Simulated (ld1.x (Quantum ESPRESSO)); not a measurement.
# Pseudopotential generation for gold: PAW, LDA (PW92), part 2 of 2

Task: generate the file, and judge it by its errors in other configurations, its logarithmic derivatives, its ghosts and its cutoff.

ld1.x (Quantum ESPRESSO) 7.5; LDA (PW92), scalar-relativistic. Step numbers count through all parts.

### Step 3. Transferability test

File Au.test.in:

```
 &input
   title='Au', zed=79., rel=1, dft='PW', iswitch=2,
   config='[Xe] 4f14 5d10 6s1 6p0'
 /
 &test
   file_pseudo='Au.UPF', nconf=10,
   configts(1)='5p6 5d10 6s1 6p0',
   configts(2)='5p6 5d10 6s0 6p0',
   configts(3)='5p6 5d9 6s0 6p0',
   configts(4)='5p6 5d8 6s0 6p0',
   configts(5)='5p6 5d9 6s1 6p0',
   configts(6)='5p6 5d10 6s0 6p1',
   configts(7)='5p5 5d10 6s1 6p0',
   configts(8)='5p6 5d10 6s0.5 6p0',
   configts(9)='5p6 5d10 6s1 6p0', lsdts(9)=1,
   configts(10)='5p6 5d9 6s0 6p0', lsdts(10)=1
 /
```

On the command line:

```bash
$ ld1.x < Au.test.in > Au.test.out
```

Au.test.out, the pseudopotential blocks:

```text
     ---------------------- Testing the pseudopotential ----------------------

     Au
     scalar relativistic calculation

     atomic number is 79.00   valence charge is 17.00
     dft =SLA  PW   NOGX NOGC   lsd =0 sic =0 latt =0  beta=0.20 tr2=1.0E-14
     mesh =1279 r(mesh) = 100.03820 xmin = -7.00 dx = 0.01250

     n l     nl             e AE (Ry)        e PS (Ry)    De AE-PS (Ry)
     2 1     5P   1( 6.00)       -4.41437       -4.41438        0.00000
     3 2     5D   1(10.00)       -0.52300       -0.52300        0.00000
     1 0     6S   1( 1.00)       -0.44708       -0.44708        0.00000
     3 1     6P   1( 0.00)       -0.06483       -0.06483        0.00000

     eps = 1.6E-16  iter =  6

     Etot =  -38002.725966 Ry,  -19001.362983 Ha, -517053.427329 eV
     Etotps =  -877.612141 Ry,    -438.806071 Ha,  -11940.521477 eV

     Ekin =     369.305989 Ry,     184.652994 Ha,    5024.663952 eV
     Encl =    -722.333941 Ry,    -361.166971 Ha,   -9827.853939 eV
     Ehrt =     179.024470 Ry,      89.512235 Ha,    2435.752004 eV
     Ecxc =    -703.608659 Ry,    -351.804330 Ha,   -9573.083494 eV

     ---------------------- End of pseudopotential test ----------------------

     ---------------------- Testing the pseudopotential ----------------------

     Au
     [...]
     n l     nl             e AE (Ry)        e PS (Ry)    De AE-PS (Ry)
     2 1     5P   1( 6.00)       -5.04739       -5.04694       -0.00046
     3 2     5D   1(10.00)       -1.14804       -1.14785       -0.00019
     1 0     6S   1( 0.00)       -0.99927       -0.99945        0.00019
     3 1     6P   1( 0.00)       -0.50587       -0.50595        0.00008

     eps = 9.4E-15  iter = 10

     Etot =  -38002.008095 Ry,  -19001.004048 Ha, -517043.660203 eV
     Etotps =  -876.893914 Ry,    -438.446957 Ha,  -11930.749492 eV
     dEtot_ae =       0.717871 Ry
     dEtot_ps =       0.718228 Ry,   Delta E=      -0.000357 Ry

     [...]
     ---------------------- End of pseudopotential test ----------------------

     ---------------------- Testing the pseudopotential ----------------------

     Au
     [...]
     n l     nl             e AE (Ry)        e PS (Ry)    De AE-PS (Ry)
     2 1     5P   1( 6.00)       -5.99869       -5.99935        0.00067
     3 2     5D   1( 9.00)       -2.03069       -2.03026       -0.00043
     1 0     6S   1( 0.00)       -1.70272       -1.70263       -0.00009
     3 1     6P   1( 0.00)       -1.08879       -1.08862       -0.00016

     eps = 6.2E-15  iter = 14

     Etot =  -38000.427725 Ry,  -19000.213863 Ha, -517022.158170 eV
     Etotps =  -875.313717 Ry,    -437.656859 Ha,  -11909.249821 eV
     dEtot_ae =       2.298241 Ry
     dEtot_ps =       2.298424 Ry,   Delta E=      -0.000184 Ry

     [...]
     ---------------------- End of pseudopotential test ----------------------

     ---------------------- Testing the pseudopotential ----------------------

     Au
     [...]
     n l     nl             e AE (Ry)        e PS (Ry)    De AE-PS (Ry)
     2 1     5P   1( 6.00)       -7.05474       -7.05897        0.00423
     3 2     5D   1( 8.00)       -3.00765       -3.00857        0.00092
     1 0     6S   1( 0.00)       -2.47611       -2.47615        0.00005
     3 1     6P   1( 0.00)       -1.75178       -1.75200        0.00022

     eps = 6.5E-15  iter = 12

     Etot =  -37997.916235 Ry,  -18998.958117 Ha, -516987.987600 eV
     Etotps =  -872.801580 Ry,    -436.400790 Ha,  -11875.070449 eV
     dEtot_ae =       4.809731 Ry
     dEtot_ps =       4.810562 Ry,   Delta E=      -0.000831 Ry

     [...]
     ---------------------- End of pseudopotential test ----------------------

     ---------------------- Testing the pseudopotential ----------------------

     Au
     [...]
     n l     nl             e AE (Ry)        e PS (Ry)    De AE-PS (Ry)
     2 1     5P   1( 6.00)       -5.26874       -5.26948        0.00074
     3 2     5D   1( 9.00)       -1.31801       -1.31772       -0.00028
     1 0     6S   1( 1.00)       -1.08212       -1.08195       -0.00017
     3 1     6P   1( 0.00)       -0.55864       -0.55850       -0.00015

     eps = 1.6E-15  iter = 11

     Etot =  -38001.816463 Ry,  -19000.908231 Ha, -517041.052909 eV
     Etotps =  -876.702779 Ry,    -438.351390 Ha,  -11928.148974 eV
     dEtot_ae =       0.909503 Ry
     dEtot_ps =       0.909362 Ry,   Delta E=       0.000141 Ry

     [...]
     ---------------------- End of pseudopotential test ----------------------

     ---------------------- Testing the pseudopotential ----------------------

     Au
     [...]
     n l     nl             e AE (Ry)        e PS (Ry)    De AE-PS (Ry)
     2 1     5P   1( 6.00)       -4.57359       -4.57336       -0.00023
     3 2     5D   1(10.00)       -0.67538       -0.67531       -0.00007
     1 0     6S   1( 0.00)       -0.56207       -0.56217        0.00010
     3 1     6P   1( 1.00)       -0.14776       -0.14779        0.00002

     eps = 2.6E-15  iter = 11

     Etot =  -38002.329336 Ry,  -19001.164668 Ha, -517048.030903 eV
     Etotps =  -877.215338 Ry,    -438.607669 Ha,  -11935.122693 eV
     dEtot_ae =       0.396630 Ry
     dEtot_ps =       0.396803 Ry,   Delta E=      -0.000173 Ry

     [...]
     ---------------------- End of pseudopotential test ----------------------

     ---------------------- Testing the pseudopotential ----------------------

     Au
     [...]
     n l     nl             e AE (Ry)        e PS (Ry)    De AE-PS (Ry)
     2 1     5P   1( 5.00)       -5.38509       -5.39126        0.00617  !
     3 2     5D   1(10.00)       -1.38332       -1.38447        0.00115
     1 0     6S   1( 1.00)       -1.09524       -1.09506       -0.00019
     3 1     6P   1( 0.00)       -0.56264       -0.56248       -0.00016

     eps = 7.8E-15  iter = 18

     Etot =  -37997.845573 Ry,  -18998.922786 Ha, -516987.026198 eV
     Etotps =  -872.723219 Ry,    -436.361610 Ha,  -11874.004301 eV
     dEtot_ae =       4.880393 Ry
     dEtot_ps =       4.888922 Ry,   Delta E=      -0.008529 Ry

     [...]
     ---------------------- End of pseudopotential test ----------------------

     ---------------------- Testing the pseudopotential ----------------------

     Au
     [...]
     n l     nl             e AE (Ry)        e PS (Ry)    De AE-PS (Ry)
     2 1     5P   1( 6.00)       -4.71981       -4.71959       -0.00022
     3 2     5D   1(10.00)       -0.82544       -0.82536       -0.00007
     1 0     6S   1( 0.50)       -0.71562       -0.71571        0.00009
     3 1     6P   1( 0.00)       -0.27428       -0.27431        0.00003

     eps = 6.3E-15  iter =  9

     Etot =  -38002.436121 Ry,  -19001.218060 Ha, -517049.483783 eV
     Etotps =  -877.322162 Ry,    -438.661081 Ha,  -11936.576100 eV
     dEtot_ae =       0.289845 Ry
     dEtot_ps =       0.289980 Ry,   Delta E=      -0.000135 Ry

     [...]
     ---------------------- End of pseudopotential test ----------------------

     ---------------------- Testing the pseudopotential ----------------------

     Au
     [...]
     n l     nl             e AE (Ry)        e PS (Ry)    De AE-PS (Ry)
     2 1     5P   1( 3.00)       -4.41389       -4.41389       -0.00001
     3 2     5D   1( 5.00)       -0.53020       -0.53020        0.00000
     1 0     6S   1( 1.00)       -0.46581       -0.46582        0.00000
     3 1     6P   1( 0.00)       -0.07735       -0.07735        0.00000
     2 1     5P   2( 3.00)       -4.41064       -4.41063       -0.00000
     3 2     5D   2( 5.00)       -0.51153       -0.51153       -0.00000
     1 0     6S   2( 0.00)       -0.42301       -0.42301        0.00000
     3 1     6P   2( 0.00)       -0.04835       -0.04835       -0.00000

     eps = 6.7E-15  iter = 12

     Etot =  -38002.736588 Ry,  -19001.368294 Ha, -517053.571845 eV
     Etotps =  -877.622769 Ry,    -438.811384 Ha,  -11940.666073 eV
     dEtot_ae =      -0.010622 Ry
     dEtot_ps =      -0.010628 Ry,   Delta E=       0.000006 Ry

     [...]
     ---------------------- End of pseudopotential test ----------------------

     ---------------------- Testing the pseudopotential ----------------------

     Au
     [...]
     n l     nl             e AE (Ry)        e PS (Ry)    De AE-PS (Ry)
     2 1     5P   1( 3.00)       -6.01837       -6.01892        0.00055
     3 2     5D   1( 5.00)       -2.05150       -2.05094       -0.00056
     1 0     6S   1( 0.00)       -1.71519       -1.71510       -0.00008
     3 1     6P   1( 0.00)       -1.09633       -1.09618       -0.00015
     2 1     5P   2( 3.00)       -5.97719       -5.97799        0.00080
     3 2     5D   2( 4.00)       -2.00814       -2.00785       -0.00029
     1 0     6S   2( 0.00)       -1.68918       -1.68910       -0.00009
     3 1     6P   2( 0.00)       -1.08058       -1.08041       -0.00017

     eps = 2.9E-16  iter = 17

     Etot =  -38000.438556 Ry,  -19000.219278 Ha, -517022.305531 eV
     Etotps =  -875.324486 Ry,    -437.662243 Ha,  -11909.396336 eV
     dEtot_ae =       2.287410 Ry
     dEtot_ps =       2.287656 Ry,   Delta E=      -0.000246 Ry

     [...]
     ---------------------- End of pseudopotential test ----------------------
```

Excitation and ionisation energies from 5p6 5d10 6s1 6p0, with the error of the potential. Spin-polarised rows fill open shells by Hund's rule and count from the unpolarised reference.

```tsv
valence configuration	charge	ΔE all-electron (eV)	error AE − PS (meV)
5p6 5d10 6s0 6p0	+1	9.767	-4.9
5p6 5d9 6s0 6p0	+2	31.269	-2.5
5p6 5d8 6s0 6p0	+3	65.440	-11
5p6 5d9 6s1 6p0	+1	12.374	+1.9
5p6 5d10 6s0 6p1	0	5.396	-2.4
5p5 5d10 6s1 6p0	+1	66.401	-116
5p6 5d10 6s0.5 6p0	+0.5	3.944	-1.8
5p6 5d10 6s1 6p0 (spin-polarised)	0	-0.145	+0.1
5p6 5d9 6s0 6p0 (spin-polarised)	+2	31.122	-3.3
```

### Step 4. Logarithmic derivatives

Taken from the files of the generation run. The phase is arctan(r·u′/u) with u = r·R, unwrapped, with energies in Ry. A pole is an energy at which the radial function vanishes at the test radius. The pseudo phase is shifted by a multiple of π to meet the all-electron one at the reference energy. Levels narrower than the energy grid can be missing from the poles. The last column is the largest difference on the grid between −1 and +1 Ry.

| channel | radius (bohr) | reference (Ry) | poles AE | poles PS | window around the reference with phases within 0.05 rad (Ry) | largest difference near zero (rad) |
| --- | --- | --- | --- | --- | --- | --- |
| s | 2.49 | -0.45 | 1.98 | -2.31, 1.98 | above -2.3 | 0.000 |
| p | 2.49 | -0.06 | -4.37, 3.87 | -4.37, 3.81 | the whole range | 0.001 |
| d | 2.49 | -0.52 | -0.09 | -0.09 | the whole range | 0.006 |

Phases (rad) along the scan:

| E (Ry) | d AE | d PS | s AE | s PS |
| --- | --- | --- | --- | --- |
| -6.00 | 1.406 | 1.405 | 1.391 | 4.530 |
| -5.48 | 1.398 | 1.397 | 1.379 | 4.520 |
| -4.96 | 1.389 | 1.388 | 1.367 | 4.507 |
| -4.44 | 1.378 | 1.377 | 1.351 | 4.491 |
| -3.92 | 1.365 | 1.363 | 1.331 | 4.471 |
| -3.40 | 1.348 | 1.346 | 1.305 | 4.445 |
| -2.88 | 1.325 | 1.323 | 1.269 | 4.408 |
| -2.36 | 1.292 | 1.290 | 1.215 | 4.337 |
| -1.84 | 1.235 | 1.233 | 1.125 | 1.126 |
| -1.32 | 1.105 | 1.101 | 0.943 | 0.943 |
| -0.80 | 0.304 | 0.299 | 0.456 | 0.456 |
| -0.28 | -1.452 | -1.453 | -0.600 | -0.600 |
| 0.24 | -1.678 | -1.681 | -1.175 | -1.175 |
| 0.76 | -1.782 | -1.785 | -1.385 | -1.385 |
| 1.28 | -1.878 | -1.882 | -1.488 | -1.488 |
| 1.80 | -2.012 | -2.017 | -1.553 | -1.553 |
| 2.32 | -2.269 | -2.276 | -1.601 | -1.601 |
| 2.84 | -2.904 | -2.909 | -1.641 | -1.641 |
| 3.36 | -3.826 | -3.826 | -1.681 | -1.680 |
| 3.88 | -4.263 | -4.266 | -1.723 | -1.723 |
| 4.40 | -4.447 | -4.452 | -1.775 | -1.776 |
| 4.92 | -4.545 | -4.553 | -1.848 | -1.852 |

### Step 5. Cutoff and ghost test in a Bessel basis

This step uses the generator's waves and projectors in a separate script. Basis: spherical Bessel functions vanishing at 20 bohr, q² up to the cutoff; potential fixed at the reference.

All-electron valence levels (Ry): 6s -0.4471, 5p -4.4144, 6p -0.0648, 5d -0.5230. The lowest levels of each channel (Ry) by cutoff; the last column sums, over occupied levels, occupation times the distance from the level at 400 Ry. A positive value at high cutoff is not a bound level.

| cutoff (Ry) | s #1 | s #2 | p #1 | p #2 | d #1 | f #1 | Σ f·Δε (mRy) |
| --- | --- | --- | --- | --- | --- | --- | --- |
| 8 | -0.7857 | -0.4393 | -3.8085 | -0.0186 | 0.0606 | 0.1160 | 9479.1 |
| 10 | -1.3950 | -0.4465 | -4.0800 | -0.0260 | -0.1343 | 0.1160 | 5894.9 |
| 15 | -2.0122 | -0.4467 | -4.3567 | -0.0377 | -0.4945 | 0.1160 | 631.1 |
| 18 | -2.1484 | -0.4470 | -4.3895 | -0.0408 | -0.5214 | 0.1160 | 165.5 |
| 25 | -2.1783 | -0.4471 | -4.4126 | -0.0489 | -0.5225 | 0.1160 | 16.0 |
| 30 | -2.1787 | -0.4471 | -4.4136 | -0.0556 | -0.5228 | 0.1160 | 7.3 |
| 40 | -2.1808 | -0.4471 | -4.4140 | -0.0639 | -0.5230 | 0.1160 | 2.9 |
| 45 | -2.1811 | -0.4471 | -4.4143 | -0.0645 | -0.5230 | 0.1160 | 1.2 |
| 50 | -2.1811 | -0.4471 | -4.4143 | -0.0645 | -0.5230 | 0.1160 | 0.7 |
| 55 | -2.1811 | -0.4471 | -4.4143 | -0.0645 | -0.5230 | 0.1160 | 0.6 |
| 60 | -2.1811 | -0.4471 | -4.4143 | -0.0646 | -0.5230 | 0.1160 | 0.6 |
| 400 | -2.1812 | -0.4471 | -4.4144 | -0.0648 | -0.5230 | 0.1160 | 0.0 |

The sum stays within 10 mRy from 30 Ry and within 1 mRy from 50 Ry. The sum leaves out empty levels, which can need more. Ghost test: ghost state, bound below the all-electron valence or empty levels of the same l: s at -29.7 eV.

### Step 6. Summary of results

The summary covers parts 1 to 2.

```
                                                quantity                           value
               cutoffs for 10 and 1 mRy, occupied levels                 30 Ry and 50 Ry
                                            bound ghosts                  s at -29.68 eV
         largest test error (AE − PS), unpolarised tests  -116 meV, for 5p5 5d10 6s1 6p0
largest phase difference near zero energy, channels read                       0.006 rad
         lowest eigenvalue of the overlap (Bessel basis)                       0.080 (p)
```

What this shows: It has a bound ghost (s), a state that the atom doesn't have, and that rules the file out. The worst unpolarised test, 5p5 5d10 6s1 6p0, is off by 116 meV on 66.4 eV; by total energies transferability rates as fair for so large an energy. That test lies far up in energy; among those under 40 eV, nearer to bonding, the largest error is 4.9 meV. By its cutoff, 30 Ry for the looser tolerance, it is soft on the atom at that tolerance. The slowest occupied level is 5p: taken alone it needs 30 Ry to come within 1 mRy, against 21 Ry for 5d. Near zero energy the phases of the channels with partial waves agree within 0.006 rad. The pseudo curves have a pole with no partner nearby in the atom's: s at -2.31 Ry. All of this concerns the isolated atom, not yet a solid.

Timing: the calculation behind this took 3.4 s of wall time on one thread of Arm Neoverse V1. The machine was shared, so the time is rough.
